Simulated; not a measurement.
# BaMgF4: the cell at several levels of theory

Aim: relax BaMgF4 (fluorite host) with PBE, r2SCAN and PBEsol and see how far the functionals disagree on the cell. This is a trial cell built on a prototype, not taken from a measured structure, and it needn't be the compound's ground state.

The runs shown are made with an electronic-structure code. PAW datasets, plane waves, zero pressure. Note: simulated data, non-magnetic, for a generated structure that need not be the stable one.

## Step 1: The system as given

This is the cell as the run starts from it, not yet at rest; its lengths are not the crystal's.

The symmetry is R-3m (No. 166, trigonal); a = 3.922 Å, c = 19.212 Å in the conventional setting, 14.22 Å³ an atom. Near Ba stand 8 F at 2.40 Å; near F stand 3 Mg at 2.40 Å and 1 Ba at 2.40 Å; near F stand 3 Ba at 2.40 Å and 1 Mg at 2.40 Å; near Mg stand 8 F at 2.40 Å.

The structure in full:

```xyz
6
Lattice="1.9609 1.1321 6.4041 -1.9609 1.1321 6.4041 0.0000 -2.2642 6.4041" Properties=species:S:1:pos:R:3 pbc="T T T"
Ba    0.0000    0.0000    0.0000
F     0.0000    0.0000    2.4015
F     0.0000    0.0000    7.2046
Mg    0.0000    0.0000    9.6062
F     0.0000    0.0000   12.0077
F     0.0000    0.0000   16.8108
```

## Step 2: Relaxing with PBE

The input, input.yaml:

```yaml
crystal:
  lattice:
    - [1.96085642, 1.13210098, 6.40413026]
    - [-1.96085642, 1.13210098, 6.40413026]
    - [0.0, -2.26420197, 6.40413026]
  atoms:
    - { symbol: Ba, position: [0.0, 0.0, 0.0] }
    - { symbol: F, position: [0.125, 0.125, 0.125] }
    - { symbol: F, position: [0.375, 0.375, 0.375] }
    - { symbol: Mg, position: [0.5, 0.5, 0.5] }
    - { symbol: F, position: [0.625, 0.625, 0.625] }
    - { symbol: F, position: [0.875, 0.875, 0.875] }
kpoints:
  mp_grid: { grid: [8, 8, 8] }
hamiltonian:
  xc: pbe
scf:
  occupations: { method: fermi_dirac, width: 0.02 }
relax:
  f_tol: 0.005
  cell: {}
```

The run is started by

```sh
dft run input.yaml --threads 4 --pin off --max-ram 6451MiB --backend cpu --events-out ev --progress --plain --runs-dir out
```

The program printed:

```text
Warning: RAYON_NUM_THREADS=4 ignored (pool sized by the plan → 4); use --threads N
basis.fft_grid_basis auto: the FFT boxes are laid along the combinations [[1, 0, -1], [0, 1, -1], [0, 0, 1]] of the cell's own vectors, 3.922, 3.922 and 6.793 Å long. The dense box has 27×27×48 points. Along the cell's own vectors, as sized, it would have 48×48×48, 3.16 times as many. Of the 12 symmetry operations that the crystal satisfies within crystal.symmetry.tolerance (time reversal apart; of a slab, those that keep its plane) the dense box along the cell's own vectors carries 12, and the one as laid loses 8 of those. basis.fft_grid_basis: typed keeps the cell's own vectors: state it where this run's energies or levels are differenced outside the engine with another run's, or held beside a run that keeps those vectors.
Engine: dft, aarch64-unknown-linux-gnu
Pseudopotentials: kind: paw
Pseudopotential: Ba, paw, valence charge 10, recommended cutoff 420 eV (normal), Ba.paw
Pseudopotential: F, paw, valence charge 7, recommended cutoff 420 eV (normal), F.paw
Pseudopotential: Mg, paw, valence charge 10, recommended cutoff 420 eV (normal), Mg.paw
Functional definition: PBE
  parameter kappa = 0.804
  parameter beta = 0.06672455060314922
  exchange = pbe_x(kappa = kappa, mu = beta*pi^2/3)
  correlation = pbe_c(beta = beta)
Crystal: 6 atoms, lattice volume = 85.299 Å³
Basis set: ecut = 420 eV, 1701 PW (Γ), FFT grids on a1−a3, a2−a3, a3, exchange–correlation on 54×54×96 points (8 copies of the dense FFT grid, shifted against one another)
Bands: 30, of which v1, the nominal top of the filled ones, is band 24 counted from 1 (23 counted from 0)
Symmetry: 12 space group operations
Space group: R-3m (ITA 166), of the structure as read, at distance tolerance 4.4e-5 Å
k-points: 65 of 512
Non-local potential: Ba, projectors of the file, l = 0: 3, l = 1: 2, l = 2: 2, l = 3: 2
Non-local potential: F, projectors of the file, l = 0: 2, l = 1: 2, l = 2: 1
Non-local potential: Mg, projectors of the file, l = 0: 3, l = 1: 2, l = 2: 1
PAW form: soft (Blöchl's): semilocal exchange-correlation on the pseudo side does not see the compensation charge
PAW one-centre angular grid: Ba, 194 points (default); XC on 64 Gauss nodes
PAW one-centre angular grid: F, 110 points (default); XC on 64 Gauss nodes
PAW one-centre angular grid: Mg, 110 points (default); XC on 64 Gauss nodes
Initial density: superposition of atomic densities (neutral atoms: chi_scale 0, normalization atom), corrected by the library's trained network
Initial wavefunctions: pseudopotential atomic-orbital guess
Functional: x = pbe(κ = 0.804, μ = 0.2195149727645171), c = pbe(β = 0.06672455060314922)
SCF iter   1: F=—  HF=-11114.914502 eV  |F-HF|=—  |Δ(HF+E_count)|=         —  Δρ=1.84e-3  dr2=4.34e-3  ethr=1.77e-3  ⟨swp⟩=9.5  Hψ=10815  notcnv=0  defer=1
preconditioner: auto → Resta (q_TF=auto, 2.479 Å⁻¹)  ε∞=3.2  [insulator: Δε(μ)=5.041 eV  Ē_g=16.997 eV  σ=0.020 eV  W_gap=1.00  n_scr=28 (ndim 8)  ℏωp=25.4 eV  f_vac=0.106  D(μ)=0.00/eV (n_scr^D=0)  ε∞_Penn≈3.2]
SCF iter   2: F=—  HF=-11114.914312 eV  |F-HF|=—  |Δ(HF+E_count)|=   1.90e-4  Δρ=1.05e-3  dr2=1.64e-3  ethr=9.03e-6  ⟨swp⟩=2.0  Hψ=4325  notcnv=0  defer=89
SCF iter   3: F=—  HF=-11114.914297 eV  |F-HF|=—  |Δ(HF+E_count)|=   1.50e-5  Δρ=4.44e-4  dr2=5.98e-4  ethr=3.42e-6  ⟨swp⟩=2.0  Hψ=2845  notcnv=0  defer=89
SCF iter   4: F=—  HF=-11114.914295 eV  |F-HF|=—  |Δ(HF+E_count)|=   1.11e-6  Δρ=2.35e-4  dr2=2.42e-5  ethr=1.25e-6  ⟨swp⟩=2.0  Hψ=3117  notcnv=0  defer=89
SCF iter   5: F=—  HF=-11114.914437 eV  |F-HF|=—  |Δ(HF+E_count)|=   1.42e-4  Δρ=1.14e-4  dr2=7.59e-6  ethr=5.04e-8  ⟨swp⟩=2.0  Hψ=3364  notcnv=0  defer=89
SCF iter   6: F=—  HF=-11114.914438 eV  |F-HF|=—  |Δ(HF+E_count)|=   2.29e-7  Δρ=2.44e-5  dr2=5.07e-7  ethr=1.58e-8  ⟨swp⟩=2.0  Hψ=2854  notcnv=0  defer=89
SCF iter   7: F=—  HF=-11114.914438 eV  |F-HF|=—  |Δ(HF+E_count)|=   3.46e-7  Δρ=1.11e-5  dr2=1.06e-7  ethr=2.08e-10  ⟨swp⟩=5.6  Hψ=7145  notcnv=0
SCF iter   8: F=-11114.914438 eV  HF=-11114.914438 eV  |F-HF|=2.87e-9  |Δ(HF+E_count)|=   3.20e-8  Δρ=2.98e-6  dr2=7.68e-9  ethr=2.08e-10  ⟨swp⟩=4.0  Hψ=6888  notcnv=0
SCF 1 converged in 8 iterations: F = -11114.914438 eV  dr2 = 7.68e-9
relax step   1: F+E_penalty+E_count = -11114.91443802 eV  Δ(F+E_penalty+E_count) = +0.000e0 eV  max|allowed force component| = 2.416e0 eV/Å  Δτ_max = 0.0000 Å  P = +13.985 GPa  Ω = 85.299 Å³  (8 SCF iters, dr2 threshold 1.00e-7 eV, accepted)
Crystal: 6 atoms, lattice volume = 93.011 Å³
Basis set: ecut = 420 eV, 1829 PW (Γ), FFT grids on a1−a3, a2−a3, a3, exchange–correlation on 54×54×96 points (8 copies of the dense FFT grid, shifted against one another)
Initial density: handed on by an earlier stage of this run
Initial wavefunctions: those handed on with the density
iter 1 solved again at ethr=6.48e-4 eV; its pass at ethr=3.10e-3 eV (dr2=3.11e-1 eV) is discarded
SCF iter   1: F=—  HF=-11116.408330 eV  |F-HF|=—  |Δ(HF+E_count)|=         —  Δρ=2.30e-2  dr2=3.13e-1  ethr=6.48e-4  ⟨swp⟩=1.5  Hψ=12536  notcnv=0
preconditioner: auto → Resta (q_TF=auto, 2.443 Å⁻¹)  ε∞=3.2  [insulator: Δε(μ)=5.677 eV  Ē_g=16.550 eV  σ=0.020 eV  W_gap=1.00  n_scr=28 (ndim 8)  ℏωp=24.4 eV  f_vac=0.127  D(μ)=0.00/eV (n_scr^D=0)  ε∞_Penn≈3.2]
SCF iter   2: F=—  HF=-11116.327776 eV  |F-HF|=—  |Δ(HF+E_count)|=   8.06e-2  Δρ=1.12e-2  dr2=9.83e-2  ethr=6.48e-4  ⟨swp⟩=4.0  Hψ=3670  notcnv=0  defer=3
SCF iter   3: F=—  HF=-11116.296729 eV  |F-HF|=—  |Δ(HF+E_count)|=   3.10e-2  Δρ=4.45e-3  dr2=1.63e-2  ethr=2.05e-4  ⟨swp⟩=3.1  Hψ=4043  notcnv=0  defer=92
SCF iter   4: F=—  HF=-11116.292622 eV  |F-HF|=—  |Δ(HF+E_count)|=   4.11e-3  Δρ=1.73e-3  dr2=2.19e-3  ethr=3.39e-5  ⟨swp⟩=2.9  Hψ=3696  notcnv=0  defer=92
SCF iter   5: F=—  HF=-11116.292361 eV  |F-HF|=—  |Δ(HF+E_count)|=   2.61e-4  Δρ=3.51e-4  dr2=1.28e-4  ethr=4.56e-6  ⟨swp⟩=2.0  Hψ=3372  notcnv=0  defer=92
SCF iter   6: F=—  HF=-11116.292215 eV  |F-HF|=—  |Δ(HF+E_count)|=   1.46e-4  Δρ=8.97e-5  dr2=5.17e-6  ethr=2.67e-7  ⟨swp⟩=2.0  Hψ=3606  notcnv=0  defer=92
SCF iter   7: F=-11116.292220 eV  HF=-11116.292220 eV  |F-HF|=5.68e-7  |Δ(HF+E_count)|=   4.71e-6  Δρ=2.06e-5  dr2=3.17e-7  ethr=1.25e-9  ⟨swp⟩=6.3  Hψ=8542  notcnv=0
SCF 2 converged in 7 iterations: F = -11116.292220 eV  dr2 = 3.17e-7
relax step   2: F+E_penalty+E_count = -11116.29222018 eV  Δ(F+E_penalty+E_count) = -1.378e0 eV  max|allowed force component| = 1.008e0 eV/Å  Δτ_max = 0.1951 Å  P = -1.003 GPa  Ω = 93.011 Å³  energy of the carried Pulay correction = -2.479e-2 eV  (7 SCF iters, dr2 threshold 6.00e-7 eV, accepted)
Crystal: 6 atoms, lattice volume = 88.230 Å³
Basis set: ecut = 420 eV, 1749 PW (Γ), FFT grids on a1−a3, a2−a3, a3, exchange–correlation on 54×54×96 points (8 copies of the dense FFT grid, shifted against one another)
iter 1 solved again at ethr=1.61e-4 eV; its pass at ethr=3.10e-3 eV (dr2=7.75e-2 eV) is discarded
SCF iter   1: F=—  HF=-11116.543636 eV  |F-HF|=—  |Δ(HF+E_count)|=         —  Δρ=1.70e-2  dr2=7.78e-2  ethr=1.61e-4  ⟨swp⟩=2.4  Hψ=12684  notcnv=0
preconditioner: auto → Resta (q_TF=auto, 2.465 Å⁻¹)  ε∞=3.3  [insulator: Δε(μ)=5.399 eV  Ē_g=16.471 eV  σ=0.020 eV  W_gap=1.00  n_scr=28 (ndim 8)  ℏωp=25.0 eV  f_vac=0.094  D(μ)=0.00/eV (n_scr^D=0)  ε∞_Penn≈3.3]
SCF iter   2: F=—  HF=-11116.528144 eV  |F-HF|=—  |Δ(HF+E_count)|=   1.55e-2  Δρ=8.14e-3  dr2=1.86e-2  ethr=1.61e-4  ⟨swp⟩=2.5  Hψ=3157  notcnv=0
SCF iter   3: F=—  HF=-11116.527218 eV  |F-HF|=—  |Δ(HF+E_count)|=   9.26e-4  Δρ=2.21e-3  dr2=2.35e-3  ethr=3.87e-5  ⟨swp⟩=3.4  Hψ=4114  notcnv=0
SCF iter   4: F=—  HF=-11116.526881 eV  |F-HF|=—  |Δ(HF+E_count)|=   3.37e-4  Δρ=6.11e-4  dr2=3.41e-4  ethr=4.89e-6  ⟨swp⟩=2.2  Hψ=3728  notcnv=0  defer=5
SCF iter   5: F=—  HF=-11116.526999 eV  |F-HF|=—  |Δ(HF+E_count)|=   1.17e-4  Δρ=1.46e-4  dr2=2.40e-5  ethr=7.10e-7  ⟨swp⟩=2.1  Hψ=3246  notcnv=0  defer=5
SCF iter   6: F=—  HF=-11116.527010 eV  |F-HF|=—  |Δ(HF+E_count)|=   1.10e-5  Δρ=1.06e-4  dr2=6.06e-6  ethr=5.01e-8  ⟨swp⟩=2.0  Hψ=3505  notcnv=0  defer=5
SCF iter   7: F=-11116.527011 eV  HF=-11116.527011 eV  |F-HF|=4.91e-7  |Δ(HF+E_count)|=   9.80e-7  Δρ=2.01e-5  dr2=3.70e-7  ethr=1.25e-9  ⟨swp⟩=4.2  Hψ=8618  notcnv=0
SCF 3 converged in 7 iterations: F = -11116.527011 eV  dr2 = 3.70e-7
relax step   3: F+E_penalty+E_count = -11116.52701102 eV  Δ(F+E_penalty+E_count) = -2.348e-1 eV  max|allowed force component| = 1.882e-1 eV/Å  Δτ_max = 0.1982 Å  P = +1.910 GPa  Ω = 88.230 Å³  energy of the carried Pulay correction = -9.682e-3 eV  (7 SCF iters, dr2 threshold 6.00e-7 eV, accepted)
[... from here on, the SCF cycles and remarks between the steps are left out ...]
relax step   4: F+E_penalty+E_count = -11116.56817326 eV  Δ(F+E_penalty+E_count) = -4.116e-2 eV  max|allowed force component| = 8.279e-2 eV/Å  Δτ_max = 0.0417 Å  P = +0.310 GPa  Ω = 90.159 Å³  energy of the carried Pulay correction = -1.588e-2 eV  (6 SCF iters, dr2 threshold 6.00e-7 eV, accepted)
relax step   5: F+E_penalty+E_count = -11116.57940983 eV  Δ(F+E_penalty+E_count) = -1.124e-2 eV  max|allowed force component| = 2.066e-2 eV/Å  Δτ_max = 0.0199 Å  P = +0.020 GPa  Ω = 90.687 Å³  energy of the carried Pulay correction = -1.755e-2 eV  (7 SCF iters, dr2 threshold 6.00e-7 eV, accepted)
relax step   6: F+E_penalty+E_count = -11116.57959112 eV  Δ(F+E_penalty+E_count) = -1.813e-4 eV  max|allowed force component| = 9.238e-3 eV/Å  Δτ_max = 0.0023 Å  P = +0.010 GPa  Ω = 90.669 Å³  energy of the carried Pulay correction = -1.749e-2 eV  (5 SCF iters, dr2 threshold 4.60e-8 eV, accepted)
relax step   7: F+E_penalty+E_count = -11116.57958711 eV  Δ(F+E_penalty+E_count) = +4.002e-6 eV  max|allowed force component| = 6.999e-4 eV/Å  Δτ_max = 0.0023 Å  P = -0.011 GPa  Ω = 90.676 Å³  energy of the carried Pulay correction = -1.751e-2 eV  (6 SCF iters, dr2 threshold 5.33e-9 eV, accepted)
relax step   8: F+E_penalty+E_count = -11116.62011766 eV  Δ(F+E_penalty+E_count) = -4.053e-2 eV  max|allowed force component| = 8.030e-4 eV/Å  Δτ_max = 0.0000 Å  P = +0.783 GPa  Ω = 90.676 Å³  stress off target by 1.11e0 GPa  SCF on the basis re-selected at this cell (its energy is not comparable with the rows above)  (8 SCF iters)
relax step   9: F+E_penalty+E_count = -11116.62294944 eV  Δ(F+E_penalty+E_count) = -2.832e-3 eV  max|allowed force component| = 2.229e-3 eV/Å  Δτ_max = 0.0110 Å  P = +0.101 GPa  Ω = 91.716 Å³  energy of the carried Pulay correction = -3.612e-3 eV  (6 SCF iters, dr2 threshold 6.00e-7 eV, accepted)
relax step  10: F+E_penalty+E_count = -11116.62233382 eV  Δ(F+E_penalty+E_count) = +6.156e-4 eV  max|allowed force component| = 5.518e-4 eV/Å  Δτ_max = 0.0039 Å  P = -0.031 GPa  Ω = 91.934 Å³  energy of the carried Pulay correction = -4.424e-3 eV  (6 SCF iters, dr2 threshold 6.80e-8 eV, accepted)
relax step  11: F+E_penalty+E_count = -11116.62777489 eV  Δ(F+E_penalty+E_count) = -5.441e-3 eV  max|allowed force component| = 8.235e-4 eV/Å  Δτ_max = 0.0000 Å  P = +0.010 GPa  Ω = 91.934 Å³  stress off target by 9.38e-2 GPa  SCF on the basis re-selected at this cell (its energy is not comparable with the rows above)  (7 SCF iters)
relax step  12: F+E_penalty+E_count = -11116.62780171 eV  Δ(F+E_penalty+E_count) = -2.682e-5 eV  max|allowed force component| = 1.499e-3 eV/Å  Δτ_max = 0.0034 Å  P = +0.027 GPa  Ω = 91.948 Å³  energy of the carried Pulay correction = -6.693e-5 eV  (6 SCF iters, dr2 threshold 2.20e-8 eV, accepted)
iter 1 solved again at ethr=1.66e-6 eV; its pass at ethr=3.10e-3 eV (dr2=7.97e-4 eV) is discarded
SCF iter   1: F=—  HF=-11116.627742 eV  |F-HF|=—  |Δ(HF+E_count)|=         —  Δρ=2.54e-5  dr2=1.25e-7  ethr=1.66e-6  ⟨swp⟩=3.2  Hψ=16480  notcnv=0
eigensolver tolerance schedule: the retry pair's looser diagonalisation over-reported the residual by 6397.03 of it (diagonalisation noise at an unbounded share of the residual, at the tolerance the schedule requests for it); recorded, not acted on — ethr = c·dr2/N_el stays at c = 1.0e-1
preconditioner: auto → Resta (q_TF=auto, 2.448 Å⁻¹)  ε∞=3.2  [insulator: Δε(μ)=5.329 eV  Ē_g=16.415 eV  σ=0.020 eV  W_gap=1.00  n_scr=28 (ndim 8)  ℏωp=24.5 eV  f_vac=0.105  D(μ)=0.00/eV (n_scr^D=0)  ε∞_Penn≈3.2]
SCF iter   2: F=—  HF=-11116.627829 eV  |F-HF|=—  |Δ(HF+E_count)|=   8.68e-5  Δρ=1.36e-5  dr2=5.04e-8  ethr=2.60e-10  ⟨swp⟩=3.8  Hψ=4908  notcnv=0
SCF iter   3: F=—  HF=-11116.627829 eV  |F-HF|=—  |Δ(HF+E_count)|=   7.31e-8  Δρ=8.68e-6  dr2=1.48e-8  ethr=1.05e-10  ⟨swp⟩=2.1  Hψ=2992  notcnv=0
SCF iter   4: F=—  HF=-11116.627829 eV  |F-HF|=—  |Δ(HF+E_count)|=   1.30e-7  Δρ=2.02e-6  dr2=1.54e-9  ethr=3.09e-11  ⟨swp⟩=2.0  Hψ=3385  notcnv=0
SCF iter   5: F=—  HF=-11116.627829 eV  |F-HF|=—  |Δ(HF+E_count)|=   2.02e-9  Δρ=1.07e-6  dr2=4.01e-10  ethr=3.21e-12  ⟨swp⟩=2.1  Hψ=3399  notcnv=0
SCF iter   6: F=-11116.627829 eV  HF=-11116.627829 eV  |F-HF|=5.46e-12  |Δ(HF+E_count)|=  1.46e-10  Δρ=2.36e-7  dr2=2.00e-11  ethr=1.00e-12  ⟨swp⟩=4.2  Hψ=8758  notcnv=0
SCF 13 converged in 6 iterations: F = -11116.627829 eV  dr2 = 2.00e-11
relax step  13: F+E_penalty+E_count = -11116.62782912 eV  Δ(F+E_penalty+E_count) = -2.741e-5 eV  max|allowed force component| = 1.542e-3 eV/Å  Δτ_max = 0.0000 Å  P = +0.028 GPa  Ω = 91.948 Å³  stress off target by 2.97e-2 GPa  SCF on the basis re-selected at this cell (its energy is not comparable with the rows above)  (6 SCF iters)
basis re-selected at this cell: Δ(F+E_penalty+E_count) = -2.741e-5 eV, ΔP = +0.001 GPa vs the last step (what re-selecting the basis moved, of the pressure what is left beyond the Pulay correction that the steps carried, after the strain that the cell walked since its last selection, with what the two solves' SCF thresholds leave and, on support functions, any second-order correction that the steps lacked; it is no measure of the basis error at this ecutwfc). This SCF's stress stands 2.97e-2 GPa from its target on what of the cell is left free (relax.cell.stress_tol is 5.00e-2 GPa) and its largest allowed force component is 1.54e-3 eV/Å (relax.f_tol is 5.00e-3 eV/Å): within both
SCF converged after 6 iterations
Free energy (F): -11116.627829 eV
Harris-Foulkes:  -11116.627829 eV  (|F-HF|=5.46e-12)
Internal energy: -11116.627829 eV  (E = F + TS)
E sigma→0 (E₀):  -11116.627829 eV
Fermi energy:    6.797380 eV
--- Per-component energies (eV) ---
  E_band       = -499.534383
  E_kinetic    = 1075.424151
  E_local      = -4359.233955  (includes V_loc(G=0)·N_el)
  E_nonlocal   = 445.297589
  E_hartree    = 1627.732063
  E_xc         = -519.905996
  E_vxc        = -586.713581  (∫ρ·V_xc dr)
  E_paw        = -6321.103519  (= ΣΔE_a)
  E_vpaw       = -329.781008  (= ΣTr[D̂ρ^β])
  E_aug_tail   = 0.008290  (compensation charges beyond the density's cutoff)
  E_ewald      = -3064.846452
  E_smearing   = -0.000000  (= −TS)
  E_closure    = -0.000000  (closes the sum)
  Σ components = -11116.627829   (vs F -11116.627829, Δ=0.00e0)
--- Forces (eV/Å), atoms counted from 1 ---
  atom   1  Ba     0.00000000    -0.00000000     0.00000000
  atom   2  F      0.00000000    -0.00000000     0.00154179
  atom   3  F      0.00000000    -0.00000000     0.00056764
  atom   4  Mg     0.00000000    -0.00000000     0.00000000
  atom   5  F     -0.00000000     0.00000000    -0.00056764
  atom   6  F     -0.00000000     0.00000000    -0.00154179
  max |Σ_I F_I| component: 8.22e-30 eV/Å
--- Stress (GPa, compression-positive) ---
        0.029720       0.000000       0.000000
        0.000000       0.029720       0.000000
        0.000000       0.000000       0.024155
  P = ⅓ Tr σ = 0.0279 GPa (0.279 kbar)
--- Relaxed structure (10 steps of the walk, 10 accepted, 3 SCFs on fresh bases) ---
  F+E_penalty+E_count = -11116.62782912 eV   max|allowed force component| = 1.542e-3 eV/Å   (the final SCF, on the basis selected at the relaxed cell)
  cell:  # Å, volume = 91.9482 Å³
    - [2.0753164220083287, 1.1981844932962762, 6.162886542755553]
    - [-2.0753164220083287, 1.1981844932962762, 6.162886542755553]
    - [-4.316192985637731e-34, -2.3963689914042026, 6.162886541820075]
  atoms:
    - { symbol: Ba, position: [-8.295569317594856e-19, -8.295569317594858e-19, -8.29556929935021e-19] }
    - { symbol: F, position: [0.14049490205073387, 0.14049490205073387, 0.14049490205073384] }
    - { symbol: F, position: [0.3924785376156875, 0.3924785376156875, 0.39247853761568746] }
    - { symbol: Mg, position: [0.5000000000000001, 0.5000000000000001, 0.5] }
    - { symbol: F, position: [0.6075214623843126, 0.6075214623843126, 0.6075214623843125] }
    - { symbol: F, position: [0.8595050979492659, 0.8595050979492659, 0.8595050979492658] }
```

Wall time 31 s (4 threads of Arm Neoverse V2, shared host); peak memory 0.5 GiB.

Ionic steps:

```
step  energy change (meV/atom)  largest force (eV/Å)  pressure (GPa)  volume (Å³/atom)
   1                       0.0                2.4157           13.98            14.216
   2                    -229.6                1.0084           -1.00            15.502
   3                    -268.8                0.1882            1.91            14.705
   4                    -275.6                0.0828            0.31            15.026
   5                    -277.5                0.0207            0.02            15.115
   6                    -277.5                0.0092            0.01            15.111
   7                    -277.5                0.0007           -0.01            15.113
   8                    -284.3                0.0008            0.78            15.113
   9                    -284.8                0.0022            0.10            15.286
  10                    -284.6                0.0006           -0.03            15.322
  11                    -285.6                0.0008            0.01            15.322
  12                    -285.6                0.0015            0.03            15.325
  13                    -285.6                0.0015            0.03            15.325
```

Steps 8, 11 solve the same cell on a plane-wave basis chosen anew, so the energy can jump there without a move.

The table lists every geometry solved, with passes on a fresh basis, whose energies don't compare exactly with the rows above.

|  | before | after | change |
| --- | --- | --- | --- |
| a (Å) | 3.922 | 4.151 | +5.84 % |
| c (Å) | 19.212 | 18.489 | -3.77 % |
| volume (Å³/atom) | 14.216 | 15.325 | +7.80 % |
| shortest distance (Å) | 2.402 | 1.988 | -17.22 % |
| space group | R-3m | R-3m | same |

[end of part 1 of 3]
